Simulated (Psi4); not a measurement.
# GeF2 (SMILES [F][Ge][F]): TPSSh/def2-TZVPP

Aim: the vertical singlet–triplet gap of GeF2 at TPSSh/def2-TZVPP, from 2 runs. 

Program for the calculation: Psi4 1.11.

### Step 1. The molecule

GeF2: 3 atoms, total charge 0, spin state singlet. SMILES: `[F][Ge][F]`. The coordinates come from a PBE0-D4/def2-TZVP relaxation.

Bond lengths: F1–Ge2 1.745 Å, Ge2–F3 1.745 Å. Angles: F1–Ge2–F3 97.2°.

### Step 2. The energy at TPSSh/def2-TZVPP

The input, job.in:

```
memory 1600 mb

molecule {
  F
  Ge 1 1.74478
  F 2 1.744835 1 97.24431
  symmetry c1
  no_reorient
  no_com
}

set {
  basis def2-TZVPP
  reference rks
  puream true
  e_convergence 1e-09
  d_convergence 1e-08
  scf_type pk
  dft_radial_points 99
  dft_spherical_points 590
}

E, wfn = energy("tpssh", return_wfn=True)
oeprop(wfn, "QUADRUPOLE", "MULLIKEN_CHARGES", "LOWDIN_CHARGES", title="TPSSH")
print_variables()
```

On the command line:

```console
psi4 job.in job.out -n 1
```

job.out:

```text
[...]
  Running in c1 symmetry.
[...]
  Nuclear repulsion =  191.062725833726859
[...]
  Multiplicity = 1
[...]
  Nalpha       = 25
  Nbeta        = 25
[...]
    Number of basis functions: 110
[...]
   @RKS iter   1: -2275.50575823065901   -2.24415e+00   2.69506e-02 ADIIS/DIIS
[...]
   @RKS iter  11: -2276.81412190994251   -3.77440e-11   9.25241e-09 DIIS
[...]
    Orbital Energies [Eh]
    ---------------------
    Doubly Occupied:
       1A   -398.521106     2A    -49.630870     3A    -44.124901
       4A    -44.122484     5A    -44.121538     6A    -24.581420
       7A    -24.581406     8A     -6.201211     9A     -4.372020
      10A     -4.365830    11A     -4.362264    12A     -1.220305
      13A     -1.214980    14A     -1.203533    15A     -1.200526
      16A     -1.195718    17A     -1.133426    18A     -1.103290
      19A     -0.530777    20A     -0.435177    21A     -0.407722
      22A     -0.407599    23A     -0.383538    24A     -0.370354
      25A     -0.302713
[...]
  @RKS Final Energy: -2276.81412190994251
   => Energetics <=
    Nuclear Repulsion Energy =            191.0627258337268586
    One-Electron Energy =               -3554.3500887052186954
    Two-Electron Energy =                1176.6908077853490795
    DFT Exchange-Correlation Energy =     -90.2175668237996859
    Empirical Dispersion Energy =           0.0000000000000000
    VV10 Nonlocal Energy =                  0.0000000000000000
    Total Energy =                      -2276.8141219099425143
[...]
 Multipole Moments:
 ------------------------------------------------------------------------------------
     Multipole            Electronic (a.u.)      Nuclear  (a.u.)        Total (a.u.)
 ------------------------------------------------------------------------------------
 L = 1.  Multiply by 2.5417464519 to convert [e a0] to [Debye]
 Dipole X            :         -2.3686093            1.6758812           -0.6927281
 Dipole Y            :         -2.0863944            1.4762835           -0.6101110
 Dipole Z            :         -0.0000000            0.0000000           -0.0000000
 Magnitude           :                                                    0.9230967
 L = 2.  Multiply by 1.3450342976 to convert [e a0^2] to [Debye ang]
 Quadrupole XX       :       -100.4688776           79.0151411          -21.4537365
 Quadrupole XY       :         28.2803831          -27.4587760            0.8216071
[...]
  Mulliken Charges: (a.u.)
   Center  Symbol    Alpha    Beta     Spin     Total
       1     F     4.67741  4.67741  0.00000 -0.35481
       2    GE    15.64517 15.64517  0.00000  0.70966
       3     F     4.67742  4.67742  0.00000 -0.35485
   Total alpha = 25.00000, Total beta = 25.00000, Total charge =  0.00000
  Lowdin Charges: (a.u.)
   Center  Symbol    Alpha    Beta     Spin     Total
       1     F     4.58400  4.58400  0.00000 -0.16800
       2    GE    15.83197 15.83197  0.00000  0.33605
       3     F     4.58402  4.58402  0.00000 -0.16805
[...]
```

It took 32 s on 1 thread of Intel Xeon Platinum 8259CL at 2.50GHz (Skylake/Cascade Lake), shared host; peak memory 0.55 GiB.

### Step 3. The triplet

The input, f2ge.py:

```python
import psi4

psi4.set_memory('1600 MB')
psi4.set_num_threads(1)
psi4.core.set_output_file('f2ge.out', False)

mol = psi4.geometry("""
0 3
F     -1.27726589    -2.08210024    -0.94013875
Ge     1.20470040    -0.55784715     0.60509031
F      0.05215644     2.51730417     0.31010406
units au
symmetry c1
""")

psi4.set_options({
    'reference': 'uks',
    'puream': True,
    'e_convergence': 1e-09,
    'd_convergence': 1e-08,
    'scf_type': 'pk',
    'dft_radial_points': 99,
    'dft_spherical_points': 590,
    'maxiter': 200,
})

energy_value, wavefunction = psi4.energy("tpssh/def2-TZVPP", return_wfn=True)
psi4.oeprop(wavefunction, "WIBERG_LOWDIN_INDICES", "MULLIKEN_CHARGES", "LOWDIN_CHARGES", title="TPSSH")
print(f'total energy {energy_value:.8f} hartree = {energy_value * 27.211386:.5f} eV')
for k, v in sorted(psi4.core.scalar_variables().items()):
    print(f'{k:45s} {v:18.10f}')
```

On the command line:

```console
python f2ge.py
```

f2ge.out, cut to the lines that bear on the results:

```text
[...]
  Running in c1 symmetry.
[...]
  Nuclear repulsion =  191.062717756746224
[...]
  Multiplicity = 3
[...]
  Nalpha       = 26
  Nbeta        = 24
[...]
    Number of basis functions: 110
[...]
   @UKS iter   1: -2275.24812088139470   -1.98651e+00   2.75110e-02 DIIS/ADIIS
[...]
   @UKS iter  13: -2276.68427031053625   -1.50067e-11   5.40973e-09 DIIS
[...]
   @S^2 Observed:                2.002674354E+00
[...]
  @UKS Final Energy: -2276.68427031053625
   => Energetics <=
    Nuclear Repulsion Energy =            191.0627177567462240
    One-Electron Energy =               -3553.2954555745664038
    Two-Electron Energy =                1175.7535608440248325
    DFT Exchange-Correlation Energy =     -90.2050933367408447
    Empirical Dispersion Energy =           0.0000000000000000
    VV10 Nonlocal Energy =                  0.0000000000000000
    Total Energy =                      -2276.6842703105362489
[...]
 Multipole Moments:
 ------------------------------------------------------------------------------------
     Multipole            Electronic (a.u.)      Nuclear  (a.u.)        Total (a.u.)
 ------------------------------------------------------------------------------------
 L = 1.  Multiply by 2.5417464519 to convert [e a0] to [Debye]
 Dipole X            :          2.9886421           -2.0857990            0.9028431
 Dipole Y            :         -1.1440409            0.7983941           -0.3456467
 Dipole Z            :         -0.0000000           -0.0000000           -0.0000000
 Magnitude           :                                                    0.9667457
[...]
  Mulliken Charges: (a.u.)
   Center  Symbol    Alpha    Beta     Spin     Total
       1     F     4.72960  4.57179  0.15781 -0.30138
       2    GE    16.54079 14.85642  1.68436  0.60279
       3     F     4.72962  4.57179  0.15783 -0.30141
   Total alpha = 26.00000, Total beta = 24.00000, Total charge = -0.00000
  Lowdin Charges: (a.u.)
   Center  Symbol    Alpha    Beta     Spin     Total
       1     F     4.64818  4.46942  0.17877 -0.11760
       2    GE    16.70361 15.06116  1.64245  0.23523
       3     F     4.64821  4.46943  0.17878 -0.11763
[...]
```

On the terminal:

```text
total energy -2276.68427031 hartree = -61951.73448 eV
CURRENT ENERGY                                  -2276.6842703105
CURRENT REFERENCE ENERGY                        -2276.6842703105
DD SOLVATION ENERGY                                 0.0000000000
DFT FUNCTIONAL TOTAL ENERGY                     -2276.6842703105
DFT TOTAL ENERGY                                -2276.6842703105
DFT VV10 ENERGY                                     0.0000000000
DFT XC ENERGY                                     -90.2050933367
GRID ELECTRONS ALPHA                               26.0000003847
GRID ELECTRONS BETA                                24.0000003517
GRID ELECTRONS TOTAL                               50.0000007364
NUCLEAR REPULSION ENERGY                          191.0627177567
ONE-ELECTRON ENERGY                             -3553.2954555746
PCM POLARIZATION ENERGY                             0.0000000000
PE ENERGY                                           0.0000000000
SCF ITERATION ENERGY                            -2276.6842703105
SCF ITERATIONS                                     13.0000000000
SCF TOTAL ENERGY                                -2276.6842703105
TWO-ELECTRON ENERGY                              1175.7535608440
XC GRID RADIAL POINTS                              99.0000000000
XC GRID SPHERICAL POINTS                          590.0000000000
XC GRID TOTAL POINTS                           167328.0000000000
```

Wall time 56 s (1 thread of Intel Xeon Platinum 8259CL at 2.50GHz (Skylake/Cascade Lake), shared host); peak memory 0.55 GiB.

### Step 4. What came out

At TPSSh/def2-TZVPP:

```
                                        quantity           value
                           singlet: total energy  -2276.81412 Eh
                          singlet: dipole moment          2.35 D
                            singlet: HOMO energy        -8.24 eV
                            singlet: LUMO energy        -2.98 eV
                          singlet: HOMO–LUMO gap         5.26 eV
                           triplet: total energy  -2276.68427 Eh
                          triplet: dipole moment          2.46 D
     triplet: HOMO energy (highest over α and β)        -4.88 eV
                                   triplet: ⟨S²⟩           2.003
vertical energy of the triplet above the singlet        3.533 eV
```

In words: At this shape the triplet lies 3.53 eV (81 kcal/mol) above the singlet. Mulliken charges (triplet) run from -0.30 on F3 to +0.60 on Ge2.
